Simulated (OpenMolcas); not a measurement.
**Mn⁴⁺ among point charges: CASSCF and CASPT2 levels and susceptibility**

How does a field of 8 point charges split the states of Mn⁴⁺, and what χT follows?

Method: state-averaged CASSCF and CASPT2, spin-orbit coupling by RASSI with atomic mean-field integrals. Code: OpenMolcas 26.06.

### 1 The system

```
Species                           : Mn⁴⁺ (manganese, Z = 25, 21 electrons)
Basis                             : ANO-RCC-VTZP [6s5p3d2f1g], 59 functions
Scalar Hamiltonian                : DKH2, point nucleus
Inactive shells                   : 1s 2s 2p 3s 3p
Active space                      : 3 electrons in 5 orbitals (3d)
Some configurations of this space : 3d³
Orbitals                          : optimised for each spin and parity, averaged over all roots
```

The outer shells:

3d3
```
3d [↑ ][↑ ][↑ ][  ][  ]
```

The ion sits among 8 point charges of -0.8 e arranged as a cube (Oh), 1.83 Å from the ion.

The work runs as a chain of OpenMolcas steps in one folder; each step below is one input file. Labels, J, g values, rates, χT and fits are worked out afterwards by a script from the matrices that RASSI stores. The input lists half of the charges; inversion (Group=XYZ) makes the rest.

### 2 One- and two-electron integrals

a.inp

```
&GATEWAY
Coord
1

Mn 0.0 0.0 0.0
Basis=ANO-RCC-VTZP
Group=XYZ
NoMove
AngMom=0.0 0.0 0.0
AMFI
XField
4 Angstrom 0
1.056551 1.056551 1.056551 -0.800000
1.056551 1.056551 -1.056551 -0.800000
1.056551 -1.056551 1.056551 -0.800000
1.056551 -1.056551 -1.056551 -0.800000
&SEWARD
```

The run is started by

```
OMP_NUM_THREADS=1 MOLCAS_MEM=1689 MOLCAS_PROJECT=a pymolcas a.inp > a.log
```

The log of the run:

```text
Basis set label: MN.ANO-RCC...6S5P3D2F1G.

      Electronic valence basis set:
      ------------------
      Associated Effective Charge  25.000000 au
      Associated Actual Charge     25.000000 au
      Nuclear Model: Point charge

      Shell  nPrim  nBasis  Cartesian Spherical Contaminant
         s      21       6        X
         p      15       5        X
         d      10       3                 X
         f       6       2                 X
         g       4       1                 X
                  Relativistic Douglas-Kroll-Hess integrals:
                    - DKH order of Hamiltonian: 2
                    - DKH order of Properties : 0
                  Atomic mean-field integrals
```

### 3 CASSCF: quartets of even parity, 10 roots

a.inp

```
&RASSCF
FileOrb=start.orb
Symmetry=1
Spin=4
nActEl=3 0 0
Inactive=3 6
Ras2=5 0
CIRoot=10 10 1
SDav=10
CIMx=300
Iter=120 100
PrWF=0.3
OrbListing=Nothing
MaxOrb=0
>>> COPY $Project.JobIph JOB001
```

start.orb holds the contracted functions of the basis, ordered by shell, or the orbitals of the step before.

The log of the run, cut to the lines that bear on the results:

```text
[...]
      Number of active orbitals                  5
[...]
      Spin quantum number                      1.5
[...]
      Active orbitals                            5   0
[...]
      Number of CSFs                            10
      Number of root(s) required                10
[...]
      Convergence after  9 iterations
[...]
      Natural orbitals and occupation numbers for root  1
      sym 1:   0.070081   0.070081   1.000000   0.929919   0.929919
      Natural orbitals and occupation numbers for root  2
      sym 1:   0.861443   0.138557   1.000000   0.138557   0.861443
      Natural orbitals and occupation numbers for root  3
      sym 1:   0.073706   0.926294   1.000000   0.073706   0.926294
::    RASSCF root number  1 Total energy:  -1160.96707445
::    RASSCF root number  2 Total energy:  -1160.96707445
::    RASSCF root number  3 Total energy:  -1160.96707445
[...]
::    RASSCF root number  7 Total energy:  -1160.95526254
::    RASSCF root number  8 Total energy:  -1160.87200751
::    RASSCF root number  9 Total energy:  -1160.87200751
::    RASSCF root number 10 Total energy:  -1160.87200751
```

### 4 Reference wave functions, doublets of even parity, 40 roots

a.inp

```
&RASSCF
FileOrb=start.orb
Symmetry=1
Spin=2
nActEl=3 0 0
Inactive=3 6
Ras2=5 0
CIRoot=40 40 1
SDav=40
CIMx=300
Iter=120 100
PrWF=0.3
OrbListing=Nothing
MaxOrb=0
>>> COPY $Project.JobIph JOB002
```

The run is started by

```
OMP_NUM_THREADS=1 MOLCAS_MEM=1689 MOLCAS_PROJECT=a pymolcas a.inp > a.log
```

The log of the run, cut to the lines that bear on the results:

```text
[...]
      Number of active orbitals                  5
[...]
      Spin quantum number                      0.5
[...]
      Active orbitals                            5   0
[...]
      Number of CSFs                            40
      Number of root(s) required                40
[...]
      Convergence after  7 iterations
[...]
      Natural orbitals and occupation numbers for root  1
      sym 1:   1.188057   0.375207   0.409973   0.719356   0.307407
      Natural orbitals and occupation numbers for root  2
      sym 1:   0.353184   0.318418   0.719356   1.188057   0.420985
      Natural orbitals and occupation numbers for root  3
      sym 1:   0.830723   0.471896   0.663570   0.543096   0.490716
::    RASSCF root number  1 Total energy:  -1160.87263586
::    RASSCF root number  2 Total energy:  -1160.87263586
::    RASSCF root number  3 Total energy:  -1160.87210476
[...]
::    RASSCF root number 27 Total energy:  -1160.82789121
::    RASSCF root number 28 Total energy:  -1160.82789121
::    RASSCF root number 29 Total energy:  -1160.75094505
::    RASSCF root number 30 Total energy:  -1160.75094505
```

### 5 RASSI: spin-orbit coupling between the states

a.inp

```
&RASSI
NrOfJobIphs=2 10 40
1 2 3 4 5 6 7 8 9 10
1 2 3 4 5 6 7 8 9 10 11 12 13 14 15 16 17 18 19 20 21 22 23 24 25 26 27
28 29 30 31 32 33 34 35 36 37 38 39 40
IphNames
JOB001
JOB002
EJob
SpinOrbit
DIPRint=1.0
SOCoupling=1000.0
Subsets=2
Property=9
'ANGMOM' 1 'ANGMOM' 2 'ANGMOM' 3 'MLTPL  1' 1 'MLTPL  1' 2 'MLTPL  1' 3
'AMFI' 1 'AMFI' 2 'AMFI' 3
SOProperty=3
'ANGMOM' 1 'ANGMOM' 2 'ANGMOM' 3
```

The run is started by

```
OMP_NUM_THREADS=1 MOLCAS_MEM=1689 MOLCAS_PROJECT=a pymolcas a.inp > a.log
```

The log of the run:

```text
SPIN-FREE ENERGIES:
  (Shifted by EMIN (a.u.) =      -1160.9670744484)

 SF State       Relative EMIN(au)   Rel lowest level(eV)    D:o, cm**(-1)      L_eff

     1             0.0000000000        0.0000000000              0.0000         3.0
     2             0.0000000000        0.0000000000              0.0000         3.0
     3             0.0000000000        0.0000000000              0.0000         3.0
     4             0.0052472860        0.1427859253           1151.6462         3.0
     5             0.0052472860        0.1427859253           1151.6462         3.0
     6             0.0052472860        0.1427859253           1151.6462         3.0
     7             0.0118119049        0.3214183061           2592.4135         3.0
    11             0.0944385846        2.5698048015          20726.8735         4.0
    12             0.0944385846        2.5698048015          20726.8735         4.0
    13             0.0949696887        2.5842568797          20843.4374         4.0
    14             0.0949696887        2.5842568797          20843.4374         4.0
    15             0.0949696887        2.5842568797          20843.4374         4.0
    10             0.0950669370        2.5869031418          20864.7810         1.0
     8             0.0950669370        2.5869031418          20864.7810         1.0
     9             0.0950669370        2.5869031418          20864.7810         1.0
    16             0.0965667007        2.6277137906          21193.9410         4.0
    17             0.0965667007        2.6277137906          21193.9410         4.0
    18             0.0965667007        2.6277137906          21193.9410         4.0
    19             0.0983906377        2.6773456461          21594.2489         4.0
    20             0.1238446916        3.3699857369          27180.7680         3.0
    21             0.1238446916        3.3699857369          27180.7680         3.0
    22             0.1238446916        3.3699857369          27180.7680         3.0
    23             0.1255955580        3.4176292404          27565.0388         5.0
    24             0.1255955580        3.4176292404          27565.0388         5.0
    25             0.1255955580        3.4176292404          27565.0388         5.0
    26             0.1265748451        3.4442769981          27779.9675         4.8
    27             0.1265748451        3.4442769981          27779.9675         4.8
    28             0.1265748451        3.4442769981          27779.9675         4.8
    29             0.1267133033        3.4480446376          27810.3555         4.9
    30             0.1267133033        3.4480446376          27810.3555         4.9
    31             0.1315947107        3.5808745003          28881.7006         4.0
    32             0.1315947107        3.5808745003          28881.7006         4.0
    33             0.1315947107        3.5808745003          28881.7006         4.0
    34             0.1380362298        3.7561571655          30295.4507         2.1
    35             0.1380362298        3.7561571655          30295.4507         2.1
    36             0.1391832370        3.7873688207          30547.1896         2.4
    37             0.1391832370        3.7873688207          30547.1896         2.4
    38             0.1391832370        3.7873688207          30547.1896         2.4
    39             0.2161293996        5.8811805708          47434.9203         3.0
    40             0.2161293996        5.8811805708          47434.9203         3.0
Eigenvalues of complex Hamiltonian:
   -----------------------------------
  (Shifted by EMIN (a.u.) =      -1160.9670744484)

 SO State       Relative EMIN(au)   Rel lowest level(eV)    D:o, cm**(-1)     J-value

     1            -0.0024905363        0.0000000000              0.0000         1.6
     2            -0.0024905363        0.0000000000              0.0000         1.5
     3            -0.0024905363        0.0000000000              0.0000         1.8
     4            -0.0024905363        0.0000000000              0.0000         1.7
     5            -0.0017039090        0.0214052208            172.6447         2.1
     6            -0.0017039090        0.0214052208            172.6447         2.1
     7             0.0002051198        0.0733525393            591.6281         2.6
     8             0.0002051198        0.0733525393            591.6281         2.7
     9             0.0002051198        0.0733525393            591.6281         2.7
    10             0.0002051198        0.0733525393            591.6281         2.6
    11             0.0020393261        0.1232638374            994.1899         3.3
    12             0.0020393261        0.1232638374            994.1899         3.3
    13             0.0045878424        0.1926124968           1553.5246         2.6
    14             0.0045878424        0.1926124968           1553.5246         2.6
    15             0.0046324696        0.1938268649           1563.3191         2.5
    16             0.0046324696        0.1938268649           1563.3191         2.5
    17             0.0046324696        0.1938268649           1563.3191         2.7
    18             0.0046324696        0.1938268649           1563.3191         2.7
    19             0.0060007618        0.2310599924           1863.6245         3.1
    20             0.0060007618        0.2310599924           1863.6245         3.1
    21             0.0066459714        0.2486170399           2005.2317         3.8
    22             0.0066459714        0.2486170399           2005.2317         3.8
    23             0.0066459714        0.2486170399           2005.2317         2.9
    24             0.0066459714        0.2486170399           2005.2317         2.9
    25             0.0125688202        0.4097859668           3305.1467         2.9
    26             0.0125688202        0.4097859668           3305.1467         3.5
    27             0.0125688202        0.4097859668           3305.1467         3.5
    28             0.0125688202        0.4097859668           3305.1467         2.9
    29             0.0932609207        2.6055298818          21015.0157         0.4
    30             0.0932609207        2.6055298818          21015.0157         0.4
    31             0.0934023753        2.6093790558          21046.0614         3.1
    32             0.0934023753        2.6093790558          21046.0614         2.8
    33             0.0934023753        2.6093790559          21046.0614         2.6
    34             0.0934023753        2.6093790558          21046.0614         3.0
    35             0.0935173579        2.6125078930          21071.2972         2.8
    36             0.0935173579        2.6125078930          21071.2972         2.8
    37             0.0939562393        2.6244504644          21167.6205         1.2
    38             0.0939562393        2.6244504644          21167.6205         1.4
    39             0.0939562393        2.6244504644          21167.6205         1.0
    40             0.0939562393        2.6244504644          21167.6205         1.2
    41             0.0954970703        2.6663786102          21505.7938         3.0
Weights of the five most important spin-orbit-free states for each spin-orbit state.

 SO State  Total energy (au)           Spin-free states, spin, and weights
 -------------------------------------------------------------------------------------------------------
    1        -0.002491       3 1.5  0.4046    2 1.5  0.3100    1 1.5  0.1709    5 1.5  0.0478    6 1.5  0.0471
    2        -0.002491       3 1.5  0.4406    1 1.5  0.3258    2 1.5  0.1191    6 1.5  0.0600    5 1.5  0.0364
    3        -0.002491       2 1.5  0.4645    1 1.5  0.2971    3 1.5  0.1238    4 1.5  0.0608    5 1.5  0.0313
    4        -0.002491       1 1.5  0.3868    2 1.5  0.2870    3 1.5  0.2116    4 1.5  0.0558    5 1.5  0.0338
    5        -0.001704       1 1.5  0.3227    3 1.5  0.3227    2 1.5  0.3227    5 1.5  0.0105    6 1.5  0.0105
    6        -0.001704       3 1.5  0.3227    2 1.5  0.3227    1 1.5  0.3227    4 1.5  0.0105    6 1.5  0.0105
    7         0.000205       3 1.5  0.5144    1 1.5  0.2402    2 1.5  0.1187    6 1.5  0.0529    5 1.5  0.0419
    8         0.000205       2 1.5  0.3855    3 1.5  0.3732    1 1.5  0.1146    5 1.5  0.0508    4 1.5  0.0413
    9         0.000205       2 1.5  0.4536    1 1.5  0.3514    3 1.5  0.0683    4 1.5  0.0537    5 1.5  0.0401
   10         0.000205       1 1.5  0.4582    3 1.5  0.2085    2 1.5  0.2066    6 1.5  0.0506    4 1.5  0.0411
   11         0.002039       3 1.5  0.3071    1 1.5  0.3071    2 1.5  0.3071    4 1.5  0.0260    5 1.5  0.0260
   12         0.002039       1 1.5  0.3071    2 1.5  0.3071    3 1.5  0.3071    6 1.5  0.0260    4 1.5  0.0260
```

These steps took 10 s in all on 1 thread of Arm Neoverse V1, shared host.

Spin-free states, with their symmetry labels:

| state | degeneracy | E (cm-1) | free-ion L (%) |
| --- | --- | --- | --- |
| 4T1 | 3 | 0 | F (100) |
| 4T2 | 3 | 1152 | F (100) |
| 4A2 | 1 | 2592 | F (100) |
| 2E | 2 | 20727 | G (93) |
| 2T2 | 3 | 20843 | G (99) |
| 4T1 | 3 | 20865 | P (100) |
| 2T1 | 3 | 21194 | G (97) |
| 2A1 | 1 | 21594 | G (100) |
| 2T1 | 3 | 27181 | P (64) |
| 2T1 | 3 | 27565 | H (98) |
| 2T2 | 3 | 27780 | H (92) |
| 2E | 2 | 27810 | H (93) |
| 2T1 | 3 | 28882 | H (63) |
| 2E | 2 | 30295 | D (96) |
| 2T2 | 3 | 30547 | D (92) |
| 2T1 | 3 | 47435 | F (100) |
| 2T2 | 3 | 47584 | F (100) |
| 2A2 | 1 | 47944 | F (100) |
| 2T2 | 3 | 74123 | D (100) |
| 2E | 2 | 74455 | D (100) |

With spin-orbit coupling:

```csv
E (cm-1),Degeneracy,Label,2S+1,g
0.0,4,Γ8,4,
172.6,2,Γ7,4,1.66 1.66 1.66
591.6,4,Γ8,4,
994.2,2,Γ6,4,2.62 2.62 2.62
1554,2,Γ7,4,3.66 3.66 3.66
1563,4,Γ8,4,
1864,2,Γ6,4,0.62 0.62 0.62
2005,4,Γ8,4,
3305,4,Γ8,4,
21015,2,Γ6,4,2.65 2.65 2.65
21046,4,Γ8,2,
21071,2,Γ7,2,2.62 2.62 2.62
21168,4,Γ8,4,
21506,2,Γ6,2,1.51 1.51 1.51
21590,4,Γ8,4,
21609,2,Γ7,4,2.66 2.66 2.66
21642,4,Γ8,2,
21876,4,Γ8,2,
22170,2,Γ6,2,3.48 3.48 3.48
27530,2,Γ6,2,1.53 1.53 1.53
27702,4,Γ8,2,
27905,4,Γ8,2,
28308,2,Γ6,2,3.90 3.90 3.90
28369,4,Γ8,2,
```

Principal g values are given for doublets only; a zero marks a field direction without first-order Zeeman splitting.

Powder χT (cm³ K/mol): 0.13 at 2 K, 0.13 at 5 K, 0.14 at 10 K, 0.16 at 20 K, 0.22 at 50 K, 0.32 at 100 K, 0.43 at 150 K, 0.55 at 200 K, 0.67 at 250 K, 0.78 at 300 K.

A ligand-field fit to the states below 45000 cm-1 gives 10Dq = -1458 cm-1, B = 1329 cm-1 and C = 4996 cm-1 (C/B = 3.76), with a deviation of 38 cm-1.

### 6 CASPT2: IPEA 0.25, imaginary shift 0.1 (closed shells correlated: 3s 3p)

a.inp

```
>>> COPY JOB001 $Project.JobIph
&CASPT2
Multistate=10 1 2 3 4 5 6 7 8 9 10
NoMult
Frozen=2 3
IPEA=0.25
Imaginary=0.1
MaxIter=60
WThr=0.0 0.3 0.05
PrWF=0.5
NoMix
>>> COPY JOB002 $Project.JobIph
&CASPT2
Multistate=40 1 2 3 4 5 6 7 8 9 10 11 12 13 14 15 16 17 18 19 20 21 22
23 24 25 26 27 28 29 30 31 32 33 34 35 36 37 38 39 40
NoMult
Frozen=2 3
IPEA=0.25
Imaginary=0.1
MaxIter=60
WThr=0.0 0.3 0.05
PrWF=0.5
NoMix
```

The run is started by

```
OMP_NUM_THREADS=1 MOLCAS_MEM=1689 MOLCAS_PROJECT=a pymolcas a.inp > a.log
```

The log of the run, cut to the lines that bear on the results:

```text
[...]
      Active orbitals                            5   0
[...]
      E2 (Variational):          -0.3252512719
      Total energy:           -1161.2923257203
[...]
::    CASPT2 Root  1     Total energy:  -1161.29232572
::    CASPT2 Root  2     Total energy:  -1161.29338200
[...]
::    CASPT2 Root 27     Total energy:  -1161.17663141
::    CASPT2 Root 28     Total energy:  -1161.17664859
::    CASPT2 Root 29     Total energy:  -1161.10569514
::    CASPT2 Root 30     Total energy:  -1161.10576022
```

This run: 5.8 s of run time, 1 thread of Arm Neoverse V1, shared host.

SS-CASPT2: lowest energy less the reference's lowest, -0.3256 hartree; reference weights 0.954 to 0.963.

States without spin-orbit coupling:

| state | degeneracy | E (cm-1) | free-ion L (%) |
| --- | --- | --- | --- |
| 4T1 | 3 | 0 | F (100) |
| 4T2 | 3 | 1098 | F (100) |
| 4A2 | 1 | 3021 | F (100) |
| 4T1 | 3 | 17270 | P (100) |
| 2T2 | 3 | 17769 | G (99) |
| 2E | 2 | 17999 | G (93) |
| 2T1 | 3 | 18190 | G (97) |
| 2A1 | 1 | 18419 | G (100) |
| 2T1 | 3 | 23464 | P (64) |
| 2T1 | 3 | 24950 | H (98) |
| 2T2 | 3 | 25020 | H (92) |
| 2E | 2 | 25055 | D (96) |
| 2E | 2 | 25178 | H (93) |
| 2T2 | 3 | 25465 | D (92) |
| 2T1 | 3 | 26053 | H (63) |
| 2T1 | 3 | 41028 | F (100) |
| 2T2 | 3 | 41263 | F (100) |
| 2A2 | 1 | 41517 | F (100) |
| 2T2 | 3 | 64591 | D (100) |
| 2E | 2 | 64997 | D (100) |

With spin-orbit coupling:

```csv
E (cm-1),Degeneracy,Label,2S+1,g
0,4,Γ8,4,
180,2,Γ7,4,1.68 1.68 1.68
590,4,Γ8,4,
1000,2,Γ6,4,2.50 2.50 2.50
1510,2,Γ7,4,3.68 3.68 3.68
1560,4,Γ8,4,
1820,2,Γ6,4,0.50 0.50 0.50
1970,4,Γ8,4,
3700,4,Γ8,4,
17430,2,Γ6,4,2.66 2.66 2.66
17580,4,Γ8,4,
18000,2,Γ7,2,0.88 0.88 0.88
18020,4,Γ8,4,
18030,2,Γ7,4,0.91 0.91 0.91
18170,4,Γ8,2,
18490,2,Γ6,2,1.81 1.81 1.81
18740,4,Γ8,2,
18880,4,Γ8,2,
19030,2,Γ6,2,3.78 3.78 3.78
23830,2,Γ6,2,1.55 1.55 1.55
23940,4,Γ8,2,
25270,4,Γ8,2,
25430,4,Γ8,2,
25620,4,Γ8,2,
```

Powder χT (cm³ K/mol): 0.13 at 2 K, 0.14 at 5 K, 0.14 at 10 K, 0.16 at 20 K, 0.21 at 50 K, 0.31 at 100 K, 0.43 at 150 K, 0.54 at 200 K, 0.66 at 250 K, 0.77 at 300 K.

A ligand-field fit to the states below 45000 cm-1 gives 10Dq = -1462 cm-1, B = 1133 cm-1 and C = 4394 cm-1 (C/B = 3.88), with a deviation of 507 cm-1.

### 7 The methods side by side

A. CASSCF
B. SS-CASPT2, IPEA 0.25, imaginary shift 0.1 (closed shells correlated: 3s 3p)

| method | ground state | first state of that spin (cm-1) | first gap with spin-orbit (cm-1) | χT at 300 K |
| --- | --- | --- | --- | --- |
| A | 4T1 | 4T2 1152 | 172.6 | 0.78 |
| B | 4T1 | 4T2 1098 | 178.8 | 0.77 |

### 8 Outcome

| quantity | value |
| --- | --- |
| method | SS-CASPT2, IPEA 0.25, imaginary shift 0.1 (closed shells correlated: 3s 3p) |
| spin-free ground state | 4T1, 3-fold in its orbital part |
| first state of the same spin within the active space | 4T2 at 1100 cm⁻¹ |
| lowest level | 4-fold Γ8 |
| next level | 178.8 cm⁻¹ |
| χT at 300 K | 0.77 cm³ K/mol |
| effective moment at 300 K | 2.48 μB |

Cost by method:

| method | time of its own steps | time with the reference |
| --- | --- | --- |
| A. CASSCF | 10 s | 10 s |
| B. SS-CASPT2, IPEA 0.25, imaginary shift 0.1, +3s 3p | 5.8 s | 16 s |

Times are of one thread on a shared host.

**Reading.** The spin-free ground state (4T1) comes to 100 % from free-ion F terms and keeps the highest spin of the shell. χT at 300 K is 0.77, against 1.88 cm³ K/mol for the spin alone, so spin-orbit coupling lowers it. A ligand-field fit to the states below 45000 cm-1 gives 10Dq = -1462 cm-1, B = 1133 cm-1 and C = 4394 cm-1 (C/B = 3.88), with a deviation of 507 cm-1. CASPT2 does not keep the components of a term degenerate, and the means are used. The field of point charges can differ much from that of real complexes. This is an electrostatic model: the charges have no orbitals.
